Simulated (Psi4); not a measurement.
# Si2H2OF2 (SMILES F[Si]1(F)O[SiH2]1) at HSE06/def2-SVP

What is the vertical singlet–triplet gap of Si2H2OF2 at HSE06/def2-SVP? Input form: a QCSchema input.

The results are computed with Psi4 1.11.

## Step 1: The system as given

The species is Si2H2OF2 (7 atoms), meant as a singlet with charge 0. As SMILES, `F[Si]1(F)O[SiH2]1`. The shape is that of a PBE0-D4/def2-TZVP optimisation.

Bond lengths: F1–Si2 1.578 Å, Si2–F3 1.578 Å, Si2–O4 1.648 Å, Si2–Si5 2.174 Å, O4–Si5 1.718 Å, Si5–H6 1.482 Å, Si5–H7 1.482 Å. Some angles: F1–Si2–F3 105.1°, F1–Si2–O4 114.7°, F1–Si2–Si5 127.3°, F3–Si2–O4 114.7°, F3–Si2–Si5 127.3°, O4–Si2–Si5 51.2°, Si2–O4–Si5 80.4°, Si2–Si5–O4 48.4°, Si2–Si5–H6 124.7°, Si2–Si5–H7 124.7°.

## Step 2: The energy at HSE06/def2-SVP

Contents of input.json:

```json
{
 "schema_name": "qcschema_input",
 "schema_version": 1,
 "molecule": {
  "schema_name": "qcschema_molecule",
  "schema_version": 2,
  "symbols": ["F", "Si", "F", "O", "Si", "H", "H"],
  "geometry": [0.80162182, -3.04642749, 3.20081811, 0.07162062, -1.938859, 0.52931229, -0.36698481, -4.32369337, -1.20772397, 2.08531278, 0.14720967, -0.60868078, -0.57598852, 2.00046408, -0.43992824, -0.3822916, 4.13623254, 1.36060281, -1.51707213, 2.8965722, -2.92057173],
  "molecular_charge": 0,
  "molecular_multiplicity": 1,
  "fix_symmetry": "c1"
 },
 "driver": "energy",
 "model": {
  "method": "hse06",
  "basis": "def2-SVP"
 },
 "keywords": {
  "reference": "rks",
  "puream": true,
  "e_convergence": 1e-09,
  "d_convergence": 1e-08,
  "scf_type": "pk",
  "dft_radial_points": 99,
  "dft_spherical_points": 590,
  "scf_properties": ["WIBERG_LOWDIN_INDICES", "QUADRUPOLE", "LOWDIN_CHARGES"]
 }
}
```

Launch:

```bash
$ psi4 --qcschema input.json -n 1 --memory 2200MB
```

stdout:

```text
[...]
  Running in c1 symmetry.
[...]
  Nuclear repulsion =  309.676526495094549
[...]
  Multiplicity = 1
[...]
  Nalpha       = 28
  Nbeta        = 28
[...]
    Number of basis functions: 88
[...]
   @RKS iter   1:  -854.15594442013287   -1.15857e-01   8.57940e-03 DIIS/ADIIS
[...]
   @RKS iter  11:  -854.37288380601865   -2.58069e-11   8.53381e-09 DIIS
[...]
    Orbital Energies [Eh]
    ---------------------
    Doubly Occupied:
       1A    -66.338597     2A    -66.282154     3A    -24.772210
       4A    -24.772193     5A    -19.212650     6A     -5.413450
       7A     -5.366372     8A     -3.752276     9A     -3.751755
      10A     -3.749547    11A     -3.705407    12A     -3.702654
      13A     -3.701489    14A     -1.217209    15A     -1.194827
      16A     -1.013361    17A     -0.574385    18A     -0.553168
      19A     -0.511667    20A     -0.489763    21A     -0.476080
      22A     -0.448004    23A     -0.442101    24A     -0.436922
      25A     -0.410140    26A     -0.401261    27A     -0.334150
      28A     -0.266325
[...]
  @RKS Final Energy:  -854.37288380601865
   => Energetics <=
    Nuclear Repulsion Energy =            309.6765264950945493
    One-Electron Energy =               -1802.0150579503363133
    Two-Electron Energy =                 693.1624311439554731
    DFT Exchange-Correlation Energy =     -55.1967834947323155
    Empirical Dispersion Energy =           0.0000000000000000
    VV10 Nonlocal Energy =                  0.0000000000000000
    Total Energy =                       -854.3728838060186490
[...]
 Multipole Moments:
 ------------------------------------------------------------------------------------
     Multipole            Electronic (a.u.)      Nuclear  (a.u.)        Total (a.u.)
 ------------------------------------------------------------------------------------
 L = 1.  Multiply by 2.5417464519 to convert [e a0] to [Debye]
 Dipole X            :          0.5630553           -1.1641693           -0.6011140
 Dipole Y            :         -6.4931025            7.1914608            0.6983582
 Dipole Z            :          1.7315107           -1.7743852           -0.0428746
 Magnitude           :                                                    0.9224319
 L = 2.  Multiply by 1.3450342976 to convert [e a0^2] to [Debye ang]
 Quadrupole XX       :        -77.1423744           46.5552144          -30.5871600
 Quadrupole XY       :         16.2125522          -17.5478089           -1.3352567
[...]
```

The result, in JSON:

```text
{
 "driver": "energy",
 "model": {
  "method": "hse06",
  "basis": "def2-SVP"
 },
 "success": true,
 "return_result": -854.3728838060186,
 "properties": {
  "calcinfo_nbasis": 88,
  "calcinfo_nmo": 88,
  "calcinfo_nalpha": 28,
  "calcinfo_nbeta": 28,
  "calcinfo_natom": 7,
  "nuclear_repulsion_energy": 309.67652649509455,
  "return_energy": -854.3728838060186,
  "scf_one_electron_energy": -1802.0150579503363,
  "scf_two_electron_energy": 693.1624311439555,
  "scf_xc_energy": -55.196783494732315,
  "scf_dipole_moment": [-0.6011140490591165, 0.6983582288544037, -0.042874557284912296],
  "scf_total_energy": -854.3728838060186,
  "scf_iterations": 11
 }
}
```

Run time: 21 s. Hardware: 1 thread of Intel Xeon 6975P-C (Granite Rapids), shared host; peak memory 1.1 GiB.

## Step 3: The triplet

Contents of job.json:

```json
{
  "schema_name": "qcschema_input",
  "schema_version": 1,
  "molecule": {
    "schema_name": "qcschema_molecule",
    "schema_version": 2,
    "symbols": ["F", "Si", "F", "O", "Si", "H", "H"],
    "geometry": [0.80162182, -3.04642749, 3.20081811, 0.07162062, -1.938859, 0.52931229, -0.36698481, -4.32369337, -1.20772397, 2.08531278, 0.14720967, -0.60868078, -0.57598852, 2.00046408, -0.43992824, -0.3822916, 4.13623254, 1.36060281, -1.51707213, 2.8965722, -2.92057173],
    "molecular_charge": 0,
    "molecular_multiplicity": 3,
    "fix_symmetry": "c1"
  },
  "driver": "energy",
  "model": {
    "method": "hse06",
    "basis": "def2-SVP"
  },
  "keywords": {
    "reference": "uks",
    "puream": true,
    "e_convergence": 1e-09,
    "d_convergence": 1e-08,
    "scf_type": "pk",
    "dft_radial_points": 99,
    "dft_spherical_points": 590,
    "maxiter": 100
  }
}
```

Launch:

```bash
$ psi4 --qcschema job.json -n 1 --memory 2200MB
```

stdout:

```text
[...]
  Running in c1 symmetry.
[...]
  Nuclear repulsion =  309.676526495094549
[...]
  Multiplicity = 3
[...]
  Nalpha       = 29
  Nbeta        = 27
[...]
    Number of basis functions: 88
[...]
   @UKS iter   1:  -854.04643430081728   -6.34720e-03   7.75631e-03 ADIIS/DIIS
[...]
   @UKS iter  14:  -854.22773157043684    5.68434e-13   3.31655e-09 DIIS
[...]
   @S^2 Observed:                2.005648206E+00
[...]
    Orbital Energies [Eh]
    ---------------------
    Alpha Occupied:
       1A    -66.349621     2A    -66.277689     3A    -24.777834
       4A    -24.777812     5A    -19.279807     6A     -5.430018
       7A     -5.365709     8A     -3.768350     9A     -3.766564
      10A     -3.766104    11A     -3.706084    12A     -3.702582
      13A     -3.699271    14A     -1.225398    15A     -1.202865
      16A     -1.074806    17A     -0.605184    18A     -0.579922
      19A     -0.524091    20A     -0.518606    21A     -0.486304
      22A     -0.470981    23A     -0.459817    24A     -0.448163
      25A     -0.440559    26A     -0.422160    27A     -0.350320
      28A     -0.333356    29A     -0.127789
    Alpha Virtual:
[...]
  @UKS Final Energy:  -854.22773157043684
   => Energetics <=
    Nuclear Repulsion Energy =            309.6765264950945493
    One-Electron Energy =               -1801.1448201315101869
    Two-Electron Energy =                 692.4355111964498519
    DFT Exchange-Correlation Energy =     -55.1949491304711017
    Empirical Dispersion Energy =           0.0000000000000000
    VV10 Nonlocal Energy =                  0.0000000000000000
    Total Energy =                       -854.2277315704368448
  UHF NO Occupations:
  HONO-2 :   27  A 1.9985273
  HONO-1 :   28  A 1.0000000
[...]
 Multipole Moments:
 ------------------------------------------------------------------------------------
     Multipole            Electronic (a.u.)      Nuclear  (a.u.)        Total (a.u.)
 ------------------------------------------------------------------------------------
 L = 1.  Multiply by 2.5417464519 to convert [e a0] to [Debye]
 Dipole X            :          0.9339598           -1.1641693           -0.2302095
 Dipole Y            :         -6.8269196            7.1914608            0.3645412
 Dipole Z            :          1.7299082           -1.7743852           -0.0444771
 Magnitude           :                                                    0.4334338
[...]
```

The result, in JSON:

```text
{
 "driver": "energy",
 "model": {
  "method": "hse06",
  "basis": "def2-SVP"
 },
 "success": true,
 "return_result": -854.2277315704368,
 "properties": {
  "calcinfo_nbasis": 88,
  "calcinfo_nmo": 88,
  "calcinfo_nalpha": 29,
  "calcinfo_nbeta": 27,
  "calcinfo_natom": 7,
  "nuclear_repulsion_energy": 309.67652649509455,
  "return_energy": -854.2277315704368,
  "scf_one_electron_energy": -1801.1448201315102,
  "scf_two_electron_energy": 692.4355111964499,
  "scf_xc_energy": -55.1949491304711,
  "scf_dipole_moment": [-0.23020951243634624, 0.3645411704300132, -0.04447707429748582],
  "scf_total_energy": -854.2277315704368,
  "scf_iterations": 14
 }
}
```

Run time: 32 s. Hardware: 1 thread of Intel Xeon 6975P-C (Granite Rapids), shared host; peak memory 1.1 GiB.

## Step 4: What came out

At HSE06/def2-SVP:

```
                                        quantity          value
                           singlet: total energy  -854.37288 Eh
                          singlet: dipole moment         2.34 D
                            singlet: HOMO energy       -7.25 eV
                            singlet: LUMO energy       -1.67 eV
                          singlet: HOMO–LUMO gap        5.57 eV
                           triplet: total energy  -854.22773 Eh
                          triplet: dipole moment         1.10 D
     triplet: HOMO energy (highest over α and β)       -3.48 eV
                                   triplet: ⟨S²⟩          2.006
vertical energy of the triplet above the singlet       3.950 eV
```

In words: At this shape the triplet lies 3.95 eV (91 kcal/mol) above the singlet.
